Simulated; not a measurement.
# Ti2Te2Pt: from a guess to a relaxed structure, part 2 of 4

The task: take a trial cell of Ti2Te2Pt to zero force and stress.

DFT PBE, scalar-relativistic, plane waves, PAW. The steps go on from the part before.

### 3 A loose first relaxation

Input file input.yaml:

```yaml
crystal:
  lattice:
    - [4.86495125, 0.0, 0.0]
    - [-2.43247563, 4.21317137, 0.0]
    - [0.0, 0.0, 5.84103289]
  atoms:
    - { symbol: Ti, position: [0.33333333, 0.66666667, 0.0] }
    - { symbol: Ti, position: [0.66666667, 0.33333333, 0.0] }
    - { symbol: Te, position: [0.33333333, 0.66666667, 0.5] }
    - { symbol: Te, position: [0.66666667, 0.33333333, 0.5] }
    - { symbol: Pt, position: [0.0, 0.0, 0.0] }
basis:
  ecutwfc: 420
kpoints:
  mp_grid: { grid: [6, 6, 4] }
hamiltonian:
  xc: pbe
scf:
  occupations: { method: gaussian, width: 0.1 }
  lower_state_search: "off"
output:
  forces: true
  stress: true
  eigenvalues: true
relax:
  adjacent_minimum: "off"
  f_tol: 0.04
  max_steps: 70
  cell: { stress_tol: 0.4 }
```

On the command line:

```sh
> dft run input.yaml --threads 1 --pin off --max-ram 2560MiB --backend cpu --events-out ev --progress --plain --runs-dir out
```

What it wrote:

```text
Warning: RAYON_NUM_THREADS=1 ignored (pool sized by the plan → 1); use --threads N
Engine: dft, x86_64-unknown-linux-gnu
Pseudopotentials: kind: paw
Pseudopotential: Ti, paw, valence charge 12, recommended cutoff 420 eV (normal), Ti.paw
Pseudopotential: Te, paw, valence charge 16, recommended cutoff 420 eV (normal), Te.paw
Pseudopotential: Pt, paw, valence charge 18, recommended cutoff 420 eV (normal), Pt.paw
Functional definition: PBE
  parameter kappa = 0.804
  parameter beta = 0.06672455060314922
  exchange = pbe_x(kappa = kappa, mu = beta*pi^2/3)
  correlation = pbe_c(beta = beta)
Crystal: 5 atoms, lattice volume = 119.723 Å³
Basis set: ecut = 420 eV, 2341 PW (Γ), exchange–correlation on 72×72×80 points (8 copies of the dense FFT grid, shifted against one another)
Bands: 45, of which v1, the nominal top of the filled ones, is band 37 counted from 1 (36 counted from 0)
Symmetry: 24 space group operations
Space group: P6/mmm (ITA 191), of the structure as read, at distance tolerance 4.9e-5 Å
k-points: 21 of 144
Non-local potential: Ti, projectors of the file, l = 0: 3, l = 1: 2, l = 2: 3, l = 3: 1
Non-local potential: Te, projectors of the file, l = 0: 2, l = 1: 2, l = 2: 2, l = 3: 2
Non-local potential: Pt, projectors of the file, l = 0: 3, l = 1: 2, l = 2: 2, l = 3: 1
PAW form: soft (Blöchl's): semilocal exchange-correlation on the pseudo side does not see the compensation charge
PAW one-centre angular grid: Ti, 590 points (default); XC on 64 Gauss nodes
PAW one-centre angular grid: Te, 590 points (default); XC on 64 Gauss nodes
PAW one-centre angular grid: Pt, 590 points (default); XC on 64 Gauss nodes
Initial density: superposition of atomic densities (neutral atoms: chi_scale 0, normalization atom), corrected by the library's trained network
Initial wavefunctions: pseudopotential atomic-orbital guess
Functional: x = pbe(κ = 0.804, μ = 0.2195149727645171), c = pbe(β = 0.06672455060314922)
SCF iter   1: F=—  HF=-31480.791155 eV  |F-HF|=—  |Δ(HF+E_count)|=         —  Δρ=1.21e-2  dr2=5.86e-1  ethr=1.77e-3  ⟨swp⟩=5.9  Hψ=3455  notcnv=0
preconditioner: auto → LDOS  [metal: Δε(μ)=0.030 eV  Ē_g=5.084 eV  σ=0.100 eV  W_gap=0.17  n_scr=22 (ndim 8)  ℏωp=18.6 eV  f_vac=0.026  D(μ)=8.19/eV (n_scr^D=84)  β→1.0]
SCF iter   2: F=—  HF=-31480.746671 eV  |F-HF|=—  |Δ(HF+E_count)|=   4.45e-2  Δρ=3.51e-3  dr2=2.69e-2  ethr=7.92e-4  ⟨swp⟩=1.8  Hψ=1166  notcnv=0  defer=9
SCF iter   3: F=—  HF=-31480.745706 eV  |F-HF|=—  |Δ(HF+E_count)|=   9.66e-4  Δρ=2.78e-3  dr2=1.23e-2  ethr=3.64e-5  ⟨swp⟩=2.1  Hψ=1535  notcnv=0  defer=9
SCF iter   4: F=—  HF=-31480.744103 eV  |F-HF|=—  |Δ(HF+E_count)|=   1.60e-3  Δρ=3.74e-4  dr2=1.61e-4  ethr=1.66e-5  ⟨swp⟩=2.0  Hψ=1094  notcnv=0  defer=9
SCF iter   5: F=—  HF=-31480.744127 eV  |F-HF|=—  |Δ(HF+E_count)|=   2.41e-5  Δρ=1.36e-4  dr2=1.94e-5  ethr=2.17e-7  ⟨swp⟩=2.0  Hψ=1645  notcnv=0  defer=9
SCF iter   6: F=—  HF=-31480.744147 eV  |F-HF|=—  |Δ(HF+E_count)|=   2.04e-5  Δρ=4.19e-5  dr2=1.43e-6  ethr=2.62e-8  ⟨swp⟩=2.0  Hψ=1184  notcnv=0  defer=13
SCF iter   7: F=-31480.744149 eV  HF=-31480.744149 eV  |F-HF|=7.61e-9  |Δ(HF+E_count)|=   1.63e-6  Δρ=6.84e-6  dr2=4.68e-8  ethr=1.35e-10  ⟨swp⟩=7.5  Hψ=4257  notcnv=0
SCF 1 converged in 7 iterations: F = -31480.744149 eV  dr2 = 4.68e-8
relax step   1: F+E_penalty+E_count = -31480.74414883 eV  Δ(F+E_penalty+E_count) = +0.000e0 eV  max|allowed force component| = 1.499e-16 eV/Å  Δτ_max = 0.0000 Å  P = +0.873 GPa  Ω = 119.723 Å³  (7 SCF iters, dr2 threshold 1.00e-7 eV, accepted)
Crystal: 5 atoms, lattice volume = 120.647 Å³
Basis set: ecut = 420 eV, 2377 PW (Γ), exchange–correlation on 72×72×80 points (8 copies of the dense FFT grid, shifted against one another)
Initial density: handed on by an earlier stage of this run
Initial wavefunctions: those handed on with the density
iter 1 solved again at ethr=3.38e-4 eV; its pass at ethr=3.10e-3 eV (dr2=2.50e-1 eV) is discarded
SCF iter   1: F=—  HF=-31480.921663 eV  |F-HF|=—  |Δ(HF+E_count)|=         —  Δρ=9.34e-3  dr2=2.54e-1  ethr=3.38e-4  ⟨swp⟩=1.0  Hψ=4400  notcnv=0
preconditioner: auto → LDOS  [metal: Δε(μ)=0.020 eV  Ē_g=5.084 eV  σ=0.100 eV  W_gap=0.11  n_scr=22 (ndim 8)  ℏωp=18.5 eV  f_vac=0.026  D(μ)=10.63/eV (n_scr^D=120)  β→1.0]
SCF iter   2: F=—  HF=-31480.890785 eV  |F-HF|=—  |Δ(HF+E_count)|=   3.09e-2  Δρ=6.18e-3  dr2=3.48e-2  ethr=3.38e-4  ⟨swp⟩=2.1  Hψ=1278  notcnv=0
SCF iter   3: F=—  HF=-31480.889700 eV  |F-HF|=—  |Δ(HF+E_count)|=   1.09e-3  Δρ=2.21e-3  dr2=1.29e-2  ethr=4.71e-5  ⟨swp⟩=2.0  Hψ=1599  notcnv=0
SCF iter   4: F=—  HF=-31480.888670 eV  |F-HF|=—  |Δ(HF+E_count)|=   1.03e-3  Δρ=8.59e-4  dr2=2.38e-3  ethr=1.74e-5  ⟨swp⟩=1.0  Hψ=946  notcnv=0
SCF iter   5: F=—  HF=-31480.888422 eV  |F-HF|=—  |Δ(HF+E_count)|=   2.48e-4  Δρ=1.35e-4  dr2=5.32e-5  ethr=3.22e-6  ⟨swp⟩=1.1  Hψ=930  notcnv=0
SCF iter   6: F=—  HF=-31480.888346 eV  |F-HF|=—  |Δ(HF+E_count)|=   7.59e-5  Δρ=4.46e-5  dr2=4.28e-6  ethr=7.19e-8  ⟨swp⟩=2.0  Hψ=1160  notcnv=0
SCF iter   7: F=-31480.888346 eV  HF=-31480.888347 eV  |F-HF|=1.71e-7  |Δ(HF+E_count)|=   3.80e-7  Δρ=1.18e-5  dr2=3.02e-7  ethr=6.76e-10  ⟨swp⟩=8.1  Hψ=4284  notcnv=0
the search or the solves at the SCF's close seem to have found levels that the self-consistency loop had missed (the run counts 2). By its estimate they hold under 1e-12 electrons; where the run keeps them, the occupations were computed again with them
SCF 2 converged in 7 iterations: F = -31480.888346 eV  dr2 = 3.02e-7
relax step   2: F+E_penalty+E_count = -31480.88834636 eV  Δ(F+E_penalty+E_count) = -1.442e-1 eV  max|allowed force component| = 8.882e-17 eV/Å  Δτ_max = 0.0000 Å  P = -0.642 GPa  Ω = 120.647 Å³  energy of the carried Pulay correction = -3.774e-4 eV  (7 SCF iters, dr2 threshold 5.00e-7 eV, accepted)
Crystal: 5 atoms, lattice volume = 114.759 Å³
Basis set: ecut = 420 eV, 2255 PW (Γ), exchange–correlation on 72×72×80 points (8 copies of the dense FFT grid, shifted against one another)
iter 1 solved again at ethr=1.22e-3 eV; its pass at ethr=3.10e-3 eV (dr2=9.03e-1 eV) is discarded
SCF iter   1: F=—  HF=-31480.924482 eV  |F-HF|=—  |Δ(HF+E_count)|=         —  Δρ=1.76e-2  dr2=9.10e-1  ethr=1.22e-3  ⟨swp⟩=1.0  Hψ=4373  notcnv=0
preconditioner: auto → LDOS  [metal: Δε(μ)=0.023 eV  Ē_g=5.062 eV  σ=0.100 eV  W_gap=0.13  n_scr=28 (ndim 8)  ℏωp=19.0 eV  f_vac=0.020  D(μ)=7.55/eV (n_scr^D=70)  β→1.0]
SCF iter   2: F=—  HF=-31480.823572 eV  |F-HF|=—  |Δ(HF+E_count)|=   1.01e-1  Δρ=4.66e-3  dr2=1.93e-2  ethr=1.22e-3  ⟨swp⟩=2.3  Hψ=1214  notcnv=0
SCF iter   3: F=—  HF=-31480.824844 eV  |F-HF|=—  |Δ(HF+E_count)|=   1.27e-3  Δρ=2.29e-3  dr2=6.14e-3  ethr=2.61e-5  ⟨swp⟩=2.0  Hψ=1569  notcnv=0
SCF iter   4: F=—  HF=-31480.823718 eV  |F-HF|=—  |Δ(HF+E_count)|=   1.13e-3  Δρ=4.17e-4  dr2=1.88e-4  ethr=8.30e-6  ⟨swp⟩=1.9  Hψ=1402  notcnv=0  defer=2
SCF iter   5: F=—  HF=-31480.823738 eV  |F-HF|=—  |Δ(HF+E_count)|=   2.00e-5  Δρ=1.09e-4  dr2=1.16e-5  ethr=2.55e-7  ⟨swp⟩=2.0  Hψ=1060  notcnv=0  defer=2
SCF iter   6: F=—  HF=-31480.823742 eV  |F-HF|=—  |Δ(HF+E_count)|=   4.23e-6  Δρ=2.75e-5  dr2=9.58e-7  ethr=1.57e-8  ⟨swp⟩=2.1  Hψ=1419  notcnv=0  defer=2
SCF iter   7: F=-31480.823743 eV  HF=-31480.823743 eV  |F-HF|=3.20e-8  |Δ(HF+E_count)|=   1.13e-7  Δρ=7.70e-6  dr2=6.28e-8  ethr=6.76e-10  ⟨swp⟩=8.2  Hψ=4264  notcnv=0
SCF 3 converged in 7 iterations: F = -31480.823743 eV  dr2 = 6.28e-8
relax step   3: F+E_penalty+E_count = -31480.82374258 eV  Δ(F+E_penalty+E_count) = +6.460e-2 eV  max|allowed force component| = 3.284e-16 eV/Å  Δτ_max = 0.0000 Å  P = +3.237 GPa  Ω = 114.759 Å³  energy of the carried Pulay correction = +5.850e-4 eV  (7 SCF iters, dr2 threshold 5.00e-7 eV, rejected (line search))
Crystal: 5 atoms, lattice volume = 119.753 Å³
Basis set: ecut = 420 eV, 2365 PW (Γ), exchange–correlation on 72×72×80 points (8 copies of the dense FFT grid, shifted against one another)
iter 1 solved again at ethr=1.15e-3 eV; its pass at ethr=3.10e-3 eV (dr2=8.52e-1 eV) is discarded
SCF iter   1: F=—  HF=-31480.986044 eV  |F-HF|=—  |Δ(HF+E_count)|=         —  Δρ=1.59e-2  dr2=8.60e-1  ethr=1.15e-3  ⟨swp⟩=1.0  Hψ=4317  notcnv=0
preconditioner: auto → LDOS  [metal: Δε(μ)=0.031 eV  Ē_g=5.184 eV  σ=0.100 eV  W_gap=0.17  n_scr=28 (ndim 8)  ℏωp=18.6 eV  f_vac=0.026  D(μ)=8.59/eV (n_scr^D=84)  β→1.0]
SCF iter   2: F=—  HF=-31480.902973 eV  |F-HF|=—  |Δ(HF+E_count)|=   8.31e-2  Δρ=4.89e-3  dr2=1.98e-2  ethr=1.15e-3  ⟨swp⟩=2.1  Hψ=1232  notcnv=0  defer=1
SCF iter   3: F=—  HF=-31480.902343 eV  |F-HF|=—  |Δ(HF+E_count)|=   6.29e-4  Δρ=2.53e-3  dr2=7.25e-3  ethr=2.68e-5  ⟨swp⟩=2.0  Hψ=1797  notcnv=0  defer=1
SCF iter   4: F=—  HF=-31480.901024 eV  |F-HF|=—  |Δ(HF+E_count)|=   1.32e-3  Δρ=4.07e-4  dr2=1.58e-4  ethr=9.80e-6  ⟨swp⟩=2.1  Hψ=1522  notcnv=0  defer=1
SCF iter   5: F=—  HF=-31480.901077 eV  |F-HF|=—  |Δ(HF+E_count)|=   5.26e-5  Δρ=1.23e-4  dr2=1.55e-5  ethr=2.13e-7  ⟨swp⟩=2.0  Hψ=1148  notcnv=0  defer=1
SCF iter   6: F=—  HF=-31480.901003 eV  |F-HF|=—  |Δ(HF+E_count)|=   7.36e-5  Δρ=3.85e-5  dr2=1.72e-6  ethr=2.09e-8  ⟨swp⟩=2.0  Hψ=1205  notcnv=0  defer=1
SCF iter   7: F=—  HF=-31480.901001 eV  |F-HF|=—  |Δ(HF+E_count)|=   1.82e-6  Δρ=8.91e-6  dr2=1.28e-7  ethr=2.33e-9  ⟨swp⟩=2.0  Hψ=1568  notcnv=0  defer=1
SCF iter   8: F=—  HF=-31480.901001 eV  |F-HF|=—  |Δ(HF+E_count)|=   1.56e-8  Δρ=5.02e-6  dr2=4.11e-8  ethr=1.72e-10  ⟨swp⟩=2.0  Hψ=1646  notcnv=0  defer=1
SCF iter   9: F=-31480.901001 eV  HF=-31480.901001 eV  |F-HF|=2.44e-10  |Δ(HF+E_count)|=   1.23e-9  Δρ=1.07e-6  dr2=9.69e-10  ethr=4.32e-12  ⟨swp⟩=6.3  Hψ=4066  notcnv=0
SCF 4 converged in 9 iterations: F = -31480.901001 eV  dr2 = 9.69e-10
relax step   4: F+E_penalty+E_count = -31480.90100136 eV  Δ(F+E_penalty+E_count) = -1.265e-2 eV  max|allowed force component| = 8.928e-17 eV/Å  Δτ_max = 0.0000 Å  P = -0.208 GPa  Ω = 119.753 Å³  energy of the carried Pulay correction = -2.555e-4 eV  (9 SCF iters, accepted)
Crystal: 5 atoms, lattice volume = 119.426 Å³
Basis set: ecut = 420 eV, 2317 PW (Γ), exchange–correlation on 72×72×80 points (8 copies of the dense FFT grid, shifted against one another)
iter 1 solved again at ethr=4.34e-6 eV; its pass at ethr=3.10e-3 eV (dr2=3.21e-3 eV) is discarded
SCF iter   1: F=—  HF=-31480.902979 eV  |F-HF|=—  |Δ(HF+E_count)|=         —  Δρ=1.17e-3  dr2=3.50e-3  ethr=4.34e-6  ⟨swp⟩=2.5  Hψ=4067  notcnv=0
preconditioner: auto → LDOS  [metal: Δε(μ)=0.008 eV  Ē_g=5.043 eV  σ=0.100 eV  W_gap=0.05  n_scr=28 (ndim 8)  ℏωp=18.6 eV  f_vac=0.025  D(μ)=10.72/eV (n_scr^D=144)  β→1.0]
SCF iter   2: F=—  HF=-31480.902463 eV  |F-HF|=—  |Δ(HF+E_count)|=   5.17e-4  Δρ=6.19e-4  dr2=3.80e-4  ethr=4.34e-6  ⟨swp⟩=2.0  Hψ=1261  notcnv=0
SCF iter   3: F=—  HF=-31480.902416 eV  |F-HF|=—  |Δ(HF+E_count)|=   4.68e-5  Δρ=3.22e-4  dr2=9.46e-5  ethr=5.13e-7  ⟨swp⟩=2.0  Hψ=1692  notcnv=0
SCF iter   4: F=—  HF=-31480.902387 eV  |F-HF|=—  |Δ(HF+E_count)|=   2.85e-5  Δρ=5.58e-5  dr2=4.33e-6  ethr=1.28e-7  ⟨swp⟩=2.0  Hψ=1617  notcnv=0
SCF iter   5: F=-31480.902388 eV  HF=-31480.902388 eV  |F-HF|=1.07e-7  |Δ(HF+E_count)|=   1.16e-6  Δρ=1.69e-5  dr2=2.90e-7  ethr=6.76e-10  ⟨swp⟩=6.9  Hψ=4163  notcnv=0
SCF 5 converged in 5 iterations: F = -31480.902388 eV  dr2 = 2.90e-7
relax step   5: F+E_penalty+E_count = -31480.90238837 eV  Δ(F+E_penalty+E_count) = -1.387e-3 eV  max|allowed force component| = 1.305e-16 eV/Å  Δτ_max = 0.0000 Å  P = -0.040 GPa  Ω = 119.426 Å³  energy of the carried Pulay correction = -2.145e-4 eV  (5 SCF iters, dr2 threshold 5.00e-7 eV, accepted)
Initial wavefunctions: pseudopotential atomic-orbital guess (no wavefunctions were taken with the density)
iter 1 solved again at ethr=3.55e-7 eV; its pass at ethr=3.10e-3 eV (dr2=2.63e-4 eV) is discarded
SCF iter   1: F=—  HF=-31480.901830 eV  |F-HF|=—  |Δ(HF+E_count)|=         —  Δρ=2.53e-4  dr2=2.82e-6  ethr=3.55e-7  ⟨swp⟩=3.7  Hψ=5799  notcnv=0
preconditioner: auto → LDOS  [metal: Δε(μ)=0.006 eV  Ē_g=5.050 eV  σ=0.100 eV  W_gap=0.03  n_scr=28 (ndim 8)  ℏωp=18.6 eV  f_vac=0.025  D(μ)=10.65/eV (n_scr^D=144)  β→1.0]
SCF iter   2: F=—  HF=-31480.902490 eV  |F-HF|=—  |Δ(HF+E_count)|=   6.60e-4  Δρ=2.80e-5  dr2=1.44e-6  ethr=3.81e-9  ⟨swp⟩=2.0  Hψ=1732  notcnv=0
SCF iter   3: F=—  HF=-31480.902490 eV  |F-HF|=—  |Δ(HF+E_count)|=   2.57e-7  Δρ=6.24e-6  dr2=7.92e-8  ethr=1.94e-9  ⟨swp⟩=2.0  Hψ=1122  notcnv=0
SCF iter   4: F=—  HF=-31480.902490 eV  |F-HF|=—  |Δ(HF+E_count)|=   1.21e-7  Δρ=3.75e-6  dr2=3.08e-8  ethr=1.07e-10  ⟨swp⟩=2.0  Hψ=1119  notcnv=0
SCF iter   5: F=-31480.902490 eV  HF=-31480.902490 eV  |F-HF|=6.66e-10  |Δ(HF+E_count)|=   2.97e-9  Δρ=6.43e-7  dr2=8.83e-10  ethr=4.32e-12  ⟨swp⟩=4.6  Hψ=3933  notcnv=0
SCF 6 converged in 5 iterations: F = -31480.902490 eV  dr2 = 8.83e-10
relax step   6: F+E_penalty+E_count = -31480.90249000 eV  Δ(F+E_penalty+E_count) = -1.016e-4 eV  max|allowed force component| = 1.295e-16 eV/Å  Δτ_max = 0.0000 Å  P = -0.040 GPa  Ω = 119.426 Å³  stress off target by 6.23e-2 GPa  SCF on the basis re-selected at this cell (its energy is not comparable with the rows above)  (5 SCF iters)
basis re-selected at this cell: Δ(F+E_penalty+E_count) = -1.016e-4 eV, ΔP = -0.000 GPa vs the last step (what re-selecting the basis moved, of the pressure what is left beyond the Pulay correction that the steps carried, after the strain that the cell walked since its last selection, with what the two solves' SCF thresholds leave and, on support functions, any second-order correction that the steps lacked; it is no measure of the basis error at this ecutwfc). This SCF's stress stands 6.23e-2 GPa from its target on what of the cell is left free (relax.cell.stress_tol is 4.00e-1 GPa) and its largest allowed force component is 1.30e-16 eV/Å (relax.f_tol is 4.00e-2 eV/Å): within both
SCF converged after 5 iterations
Free energy (F): -31480.902490 eV
Harris-Foulkes:  -31480.902490 eV  (|F-HF|=6.66e-10)
Internal energy: -31480.849257 eV  (E = F + TS)
E sigma→0 (E₀):  -31480.875874 eV
Entropy (-TS):   -0.053233 eV (-10.647 meV/atom)
Fermi energy:    11.995648 eV
--- Per-component energies (eV) ---
  E_band       = -1122.021109
  E_kinetic    = 1542.099069
  E_local      = -6416.180943  (includes V_loc(G=0)·N_el)
  E_nonlocal   = -401.966679
  E_hartree    = 3149.416185
  E_xc         = -704.036790
  E_vxc        = -753.127583  (∫ρ·V_xc dr)
  E_paw        = -20874.504748  (= ΣΔE_a)
  E_vpaw       = -1391.677707  (= ΣTr[D̂ρ^β])
  E_aug_tail   = 0.000073  (compensation charges beyond the density's cutoff)
  E_ewald      = -7775.675426
  E_smearing   = -0.053233  (= −TS)
  E_closure    = -0.000000  (closes the sum)
  Σ components = -31480.902490   (vs F -31480.902490, Δ=0.00e0)
--- Forces (eV/Å), atoms counted from 1 ---
  atom   1  Ti    -0.00000000    -0.00000000    -0.00000000
  atom   2  Ti     0.00000000     0.00000000     0.00000000
  atom   3  Te    -0.00000000    -0.00000000    -0.00000000
  atom   4  Te     0.00000000     0.00000000     0.00000000
  atom   5  Pt    -0.00000000     0.00000000     0.00000000
  max |Σ_I F_I| component: 2.31e-17 eV/Å
--- Stress (GPa, compression-positive) ---
       -0.062339      -0.000000      -0.000000
       -0.000000      -0.062339       0.000000
       -0.000000       0.000000       0.003261
  P = ⅓ Tr σ = -0.0405 GPa (-0.405 kbar)
--- Band table (eV; the first three rows and the last of 21) ---
  k-point 0: bands = ["-85.7750", "-45.2795", "-45.2162", "-40.1180", "-40.1180", "-39.6844", "-25.7585", "-25.7585", "-25.6958", "-25.6958", "-25.6108", "-25.6057", "-25.6057", "-25.5702", "-25.5702", "-25.5384", "-21.6830", "-21.6231", "-21.5763", "-21.5763", "-21.3341", "-21.3341", "-1.9864", "2.5663", "7.0607", "7.1054", "7.1054", "7.1432", "9.3732", "9.3732", "9.7375", "9.7375", "10.3079", "10.6657", "10.6657", "11.0306", "11.5471", "11.5471", "12.4237", "12.4237", "12.6326", "12.6326", "12.6333", "13.4991", "13.4991"]
  k-point 1: bands = ["-85.7750", "-45.2794", "-45.2162", "-40.1181", "-40.1181", "-39.6844", "-25.7585", "-25.7585", "-25.6958", "-25.6958", "-25.6149", "-25.6058", "-25.6058", "-25.5703", "-25.5703", "-25.5426", "-21.6776", "-21.6173", "-21.5760", "-21.5760", "-21.3339", "-21.3339", "-1.9022", "2.6862", "5.7848", "7.0800", "7.0800", "8.0953", "9.2395", "9.2395", "9.5251", "9.5251", "9.9179", "10.5242", "11.0481", "11.0481", "11.9182", "11.9182", "12.3139", "12.3139", "12.4465", "12.4465", "13.4009", "13.7834", "13.7834"]
  k-point 2: bands = ["-85.7750", "-45.2794", "-45.2161", "-40.1180", "-40.1180", "-39.6844", "-25.7585", "-25.7585", "-25.6958", "-25.6958", "-25.6190", "-25.6060", "-25.6060", "-25.5704", "-25.5704", "-25.5468", "-21.6723", "-21.6115", "-21.5757", "-21.5757", "-21.3337", "-21.3337", "-1.8132", "2.8174", "5.1878", "7.0543", "7.0543", "8.3613", "9.1334", "9.1334", "9.1786", "9.3788", "9.3788", "10.7478", "11.5530", "11.5530", "11.8654", "11.8654", "12.2325", "12.2325", "12.5483", "12.5483", "14.0301", "14.0301", "14.4142"]
  k-point 20: bands = ["-85.7750", "-45.2481", "-45.2481", "-40.1176", "-40.1176", "-39.6844", "-25.7961", "-25.7373", "-25.7373", "-25.6573", "-25.6095", "-25.5883", "-25.5883", "-25.5725", "-25.5725", "-25.5669", "-21.6419", "-21.6419", "-21.6065", "-21.4547", "-21.4547", "-21.3044", "-0.1861", "-0.1861", "5.8355", "7.0854", "7.0854", "8.3914", "8.8990", "8.8990", "9.3863", "9.3863", "10.2925", "10.9454", "10.9454", "11.7142", "11.7142", "11.7776", "12.1474", "13.2091", "13.3503", "13.3503", "13.5385", "13.5385", "14.3979"]
--- Relaxed structure (5 steps of the walk, 4 accepted, 1 SCFs on fresh bases) ---
  F+E_penalty+E_count = -31480.90249000 eV   max|allowed force component| = 1.295e-16 eV/Å   (the final SCF, on the basis selected at the relaxed cell)
  cell:  # Å, volume = 119.4264 Å³
    - [5.010453748195673, 2.9730891305263948e-9, -1.584468102282024e-27]
    - [-2.505226876672607, 4.339180228937866, -2.3125088285375163e-18]
    - [6.086576899068725e-34, -3.206003018446381e-18, 5.49307478542585]
  atoms:
    - { symbol: Ti, position: [0.3333333333333333, 0.6666666666666666, -9.62964972193618e-35] }
    - { symbol: Ti, position: [0.6666666666666667, 0.33333333333333326, 1.6851887013388314e-34] }
    - { symbol: Te, position: [0.3333333333333333, 0.6666666666666666, 0.5] }
    - { symbol: Te, position: [0.6666666666666667, 0.33333333333333326, 0.5] }
    - { symbol: Pt, position: [-3.1939856816249584e-35, 9.44717143173804e-35, 4.636507688359277e-69] }
```

It took 56 s on 1 thread of Intel Xeon at 2.70GHz, shared host; peak memory 0.48 GiB.

Relaxation path:

| step | energy from step 1 (eV/cell) | largest force component (eV/Å) | pressure (GPa) | volume (Å³) |
| --- | --- | --- | --- | --- |
| 1 | 0.0000 | 0.0000 | 0.87 | 119.72 |
| 2 | -0.1442 | 0.0000 | -0.64 | 120.65 |
| 3 | -0.0796 | 0.0000 | 3.24 | 114.76 |
| 4 | -0.1569 | 0.0000 | -0.21 | 119.75 |
| 5 | -0.1582 | 0.0000 | -0.04 | 119.43 |
| 6 | -0.1583 | 0.0000 | -0.04 | 119.43 |

Step 1 is the start. Step 6 repeats the geometry before it on a plane-wave basis chosen anew for that cell, so its energy need not be comparable with the rows above. Step 3 was tried and not accepted.

|  | before | after | change |
| --- | --- | --- | --- |
| a (Å) | 4.865 | 5.010 | +3.0 % |
| b (Å) | 4.865 | 5.010 | +3.0 % |
| c (Å) | 5.841 | 5.493 | -6.0 % |
| volume (Å³/atom) | 23.94 | 23.89 | -0.2 % |
| shortest distance (Å) | 2.809 | 2.747 | -2.2 % |
| space group (0.01 Å) | P6/mmm | P6/mmm | same |

Forces and stress were held to the start's 24 operations: a distortion of lower symmetry was not tested.

(Continued in part 3 of 4.)
